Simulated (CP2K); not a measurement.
# BNH2Br (SMILES N[B]Br): AM1

What is the energy change on altering one bond length of BNH2Br at AM1? 

The calculation is run with CP2K 2026.2.

4 further runs of the same task are left out: 2 that didn't finish, 2 set aside as unsound or not needed.

## Step 1: The structure to begin with

The species is BNH2Br (5 atoms), meant as a doublet with charge 0. SMILES: `N[B]Br`. The coordinates come from a GFN2-xTB relaxation. This is one conformer, not always the lowest.

Bond lengths: N1–B2 1.375 Å, B2–Br3 1.896 Å, N1–H4 1.007 Å, N1–H5 1.016 Å. Angles: N1–B2–Br3 121.0°, B2–N1–H4 124.3°, B2–N1–H5 124.4°, H4–N1–H5 111.3°.

## Step 2: Energy and forces at AM1

Input file molecule.inp:

```
&GLOBAL
  PROJECT_NAME molecule
  RUN_TYPE ENERGY_FORCE
  PRINT_LEVEL MEDIUM
&END GLOBAL

&FORCE_EVAL
  METHOD QS
  &DFT
    MULTIPLICITY 2
    UKS T
    &QS
      METHOD AM1
      EPS_DEFAULT 1.0E-10
      &SE
        &COULOMB
          CUTOFF [angstrom] 50
          RC_RANGE [angstrom] 0
        &END COULOMB
        &EXCHANGE
          CUTOFF [angstrom] 50
          RC_RANGE [angstrom] 0
        &END EXCHANGE
      &END SE
    &END QS
    &POISSON
      PERIODIC NONE
      POISSON_SOLVER ANALYTIC
    &END POISSON
    &SCF
      SCF_GUESS ATOMIC
      EPS_SCF 1.0E-06
      MAX_SCF 100
      ADDED_MOS 8
      &DIAGONALIZATION
        ALGORITHM STANDARD
      &END DIAGONALIZATION
      &MIXING
        METHOD DIRECT_P_MIXING
        ALPHA 0.4
      &END MIXING
    &END SCF
    &PRINT
      &MOMENTS
        PERIODIC F
        REFERENCE COM
        MAX_MOMENT 1
      &END MOMENTS
      &MO ON
        ENERGIES T
        OCCUPATION_NUMBERS T
        NDIGITS 6
        &EACH
          QS_SCF 0
        &END EACH
        ADD_LAST NUMERIC
      &END MO
      &HIRSHFELD OFF
      &END HIRSHFELD
    &END PRINT
  &END DFT
  &SUBSYS
    &CELL
      ABC 10.7 10.5 9.8
      PERIODIC NONE
    &END CELL
    &COORD
      N     -0.371960     0.416500    -0.248880
      B     -0.164560    -0.510900     0.744460
      Br     1.445840    -1.508420     0.827890
      H     -1.206370     0.972800    -0.340890
      H      0.297050     0.630020    -0.982580
    &END COORD
    &TOPOLOGY
      &CENTER_COORDINATES
      &END CENTER_COORDINATES
    &END TOPOLOGY
  &END SUBSYS
  &PRINT
    &FORCES ON
    &END FORCES
  &END PRINT
&END FORCE_EVAL
```

On the command line:

```sh
OMP_NUM_THREADS=1 cp2k.psmp -i molecule.inp > molecule.out 2>&1
```

The program printed:

```text
CP2K| version string:                                       CP2K version 2026.2
[...]
 GLOBAL| Method name                                                        CP2K
[...]
 GLOBAL| Run type                                                   ENERGY_FORCE
[...]
 *** WARNING in qs_environment.F:2191 :: More ADDED_MOs requested for beta ***
 *** spin than available.                                                  ***
 *** WARNING in qs_environment.F:2210 :: More added MOs requested than     ***
 *** available. The full set of unoccupied MOs will be used. Use           ***
 *** 'ADDED_MOS -1' to always use all available MOs and to get rid of this ***
[...]
                             - Atoms:                                          5
[...]
                             - Spherical basis functions:                     14
[...]
 Number of electrons:                                                          9
[...]
     1 P_Mix/Diag. 0.40E+00    0.0     0.57768018       -20.6432302204 -2.06E+01
[...]
    18 DIIS/Diag.  0.69E-07    0.0     0.00000011       -24.1876548877 -1.30E-12
  *** SCF run converged in    18 steps ***
  Core-core repulsion energy [eV]:                            638.76154341738982
  Core Hamiltonian energy [eV]:                             -1079.91643589476007
  Two-electron integral energy [eV]:                         -434.04933852252157
  Electronic energy [eV]:                                   -1296.94110515602097
  Total energy [eV]:                                         -658.17956173863115
  Atomic reference energy [eV]:                               657.69499168550624
  Heat of formation [kcal/mol]:                               -11.17445177334316
[...]
 SE_DIPOLE| Moment [Debye]          1.52036190      -2.17258084       1.58513971
 SE_DIPOLE| Derivative [a.u.]       0.00000000       0.00000000       0.00000000
 ENERGY| Total FORCE_EVAL ( QS ) energy [hartree]            -24.187654887682307
 FORCES| Atomic forces [hartree/bohr]
 FORCES|   Atom     x               y               z               |f|
 FORCES|      1 -1.18003217E-02 -6.37082781E-03  1.63607288E-02   2.11543964E-02
 FORCES|      2  1.49054826E-02  3.58230328E-02 -5.46580033E-02   6.70295488E-02
 FORCES|      3 -5.42639730E-03 -6.20381067E-03  1.14880776E-02   1.41389173E-02
 FORCES|      4  1.21754851E-02 -1.37634219E-02  8.25423438E-03   2.01446421E-02
 FORCES|      5 -9.85424863E-03 -9.48497238E-03  1.85549625E-02   2.30511941E-02
 FORCES| Sum     5.55111512E-17  2.22044605E-16  3.88578059E-16
 FORCES| Total atomic force                                       4.50974724E-16
[...]
```

Wall time 1.3 s (1 thread of AMD EPYC 7R43 (Zen 3), shared host); peak memory 0.18 GiB.

## Step 3: The distorted shape at the same level

Input file mol.inp:

```
&GLOBAL
  PROJECT_NAME mol
  RUN_TYPE ENERGY_FORCE
  PRINT_LEVEL MEDIUM
&END GLOBAL
&FORCE_EVAL
  METHOD QS
  &DFT
    CHARGE 0
    MULTIPLICITY 2
    SPIN_POLARIZED T
    &QS
      METHOD AM1
      EPS_DEFAULT 1.0E-10
      &SE
        &COULOMB
          CUTOFF [angstrom] 50
          RC_RANGE [angstrom] 0
        &END COULOMB
        &EXCHANGE
          CUTOFF [angstrom] 50
          RC_RANGE [angstrom] 0
        &END EXCHANGE
      &END SE
    &END QS
    &POISSON
      PERIODIC NONE
      POISSON_SOLVER ANALYTIC
    &END POISSON
    &SCF
      SCF_GUESS ATOMIC
      EPS_SCF 1.0E-06
      MAX_SCF 100
      ADDED_MOS 8
      &DIAGONALIZATION
        ALGORITHM STANDARD
      &END DIAGONALIZATION
      &MIXING
        METHOD DIRECT_P_MIXING
        ALPHA 0.4
      &END MIXING
    &END SCF
    &PRINT
      &MOMENTS
        PERIODIC F
        REFERENCE COM
        MAX_MOMENT 1
      &END MOMENTS
      &MO ON
        ENERGIES T
        OCCUPATION_NUMBERS T
        NDIGITS 6
        &EACH
          QS_SCF 0
        &END EACH
        ADD_LAST NUMERIC
      &END MO
      &HIRSHFELD OFF
      &END HIRSHFELD
    &END PRINT
  &END DFT
  &SUBSYS
    &CELL
      ABC [angstrom] 10.8 10.6 9.8
      PERIODIC NONE
    &END CELL
    &COORD
      N     -0.533027     0.516269    -0.257224
      B     -0.325627    -0.411131     0.736116
      Br     1.445840    -1.508420     0.827890
      H     -1.367437     1.072569    -0.349234
      H      0.135983     0.729789    -0.990924
    &END COORD
    &TOPOLOGY
      &CENTER_COORDINATES
      &END CENTER_COORDINATES
    &END TOPOLOGY
  &END SUBSYS
  &PRINT
    &FORCES ON
    &END FORCES
  &END PRINT
&END FORCE_EVAL
```

On the command line:

```sh
OMP_NUM_THREADS=1 cp2k.psmp mol.inp > mol.out
```

The program printed:

```text
CP2K| version string:                                       CP2K version 2026.2
[...]
 GLOBAL| Method name                                                        CP2K
[...]
 GLOBAL| Run type                                                   ENERGY_FORCE
[...]
 *** WARNING in qs_environment.F:2191 :: More ADDED_MOs requested for beta ***
 *** spin than available.                                                  ***
 *** WARNING in qs_environment.F:2210 :: More added MOs requested than     ***
 *** available. The full set of unoccupied MOs will be used. Use           ***
 *** 'ADDED_MOS -1' to always use all available MOs and to get rid of this ***
[...]
                             - Atoms:                                          5
[...]
                             - Spherical basis functions:                     14
[...]
 Number of electrons:                                                          9
[...]
     1 P_Mix/Diag. 0.40E+00    0.0     0.57900826       -20.6906137494 -2.07E+01
[...]
    19 DIIS/Diag.  0.21E-06    0.0     0.00000044       -24.1747854743 -1.52E-11
  *** SCF run converged in    19 steps ***
  Core-core repulsion energy [eV]:                            617.02229152361872
  Core Hamiltonian energy [eV]:                             -1082.58449979897819
  Two-electron integral energy [eV]:                         -384.53431783330143
  Electronic energy [eV]:                                   -1274.85165871562890
  Total energy [eV]:                                         -657.82936719201007
  Atomic reference energy [eV]:                               657.69499168550624
  Heat of formation [kcal/mol]:                                -3.09877304068241
[...]
 SE_DIPOLE| Moment [Debye]          2.07097890      -2.49265868       1.58796057
 SE_DIPOLE| Derivative [a.u.]       0.00000000       0.00000000       0.00000000
 ENERGY| Total FORCE_EVAL ( QS ) energy [hartree]            -24.174785474335089
 FORCES| Atomic forces [hartree/bohr]
 FORCES|   Atom     x               y               z               |f|
 FORCES|      1 -5.44345870E-03 -1.21890588E-02  1.90078840E-02   2.32272265E-02
 FORCES|      2  5.80906147E-02  6.46313209E-03 -4.92080299E-02   7.64049855E-02
 FORCES|      3 -5.52802676E-02  2.88458861E-02  3.77590070E-03   6.24679963E-02
 FORCES|      4  1.20966895E-02 -1.31737265E-02  7.57973265E-03   1.94249663E-02
 FORCES|      5 -9.46357793E-03 -9.94623295E-03  1.88445126E-02   2.33152850E-02
 FORCES| Sum     0.00000000E+00  1.38777878E-16  2.49800181E-16
 FORCES| Total atomic force                                       2.85761141E-16
[...]
```

Wall time 1.4 s (1 thread of AMD EPYC 7R43 (Zen 3), shared host); peak memory 0.18 GiB.

## Step 4: Outcome

Level: AM1.

```
                                                          quantity           value
                                         first shape: total energy    -24.18765 Eh
                                        first shape: dipole moment          3.09 D
                   first shape: HOMO energy (highest over α and β)        -9.24 eV
                    first shape: LUMO energy (lowest over α and β)        -0.51 eV
            first shape: heat of formation at this unrelaxed shape  -11.2 kcal/mol
                             first shape: largest force on an atom      3.447 eV/Å
                                     distorted shape: total energy    -24.17479 Eh
                                    distorted shape: dipole moment          3.61 D
               distorted shape: HOMO energy (highest over α and β)        -9.50 eV
                distorted shape: LUMO energy (lowest over α and β)        -0.99 eV
        distorted shape: heat of formation at this unrelaxed shape   -3.1 kcal/mol
                         distorted shape: largest force on an atom      3.929 eV/Å
energy change with the B2–Br3 bond stretched from 1.896 to 2.086 Å        0.350 eV
```

**Reading.** With the B2–Br3 bond stretched from 1.896 to 2.086 Å the energy rises by 0.35 eV (8.1 kcal/mol). The first shape isn't relaxed at this level, so the change isn't measured from a minimum. The largest force (first shape) is 3.45 eV/Å: the shape isn't a stationary point for this species at this level.
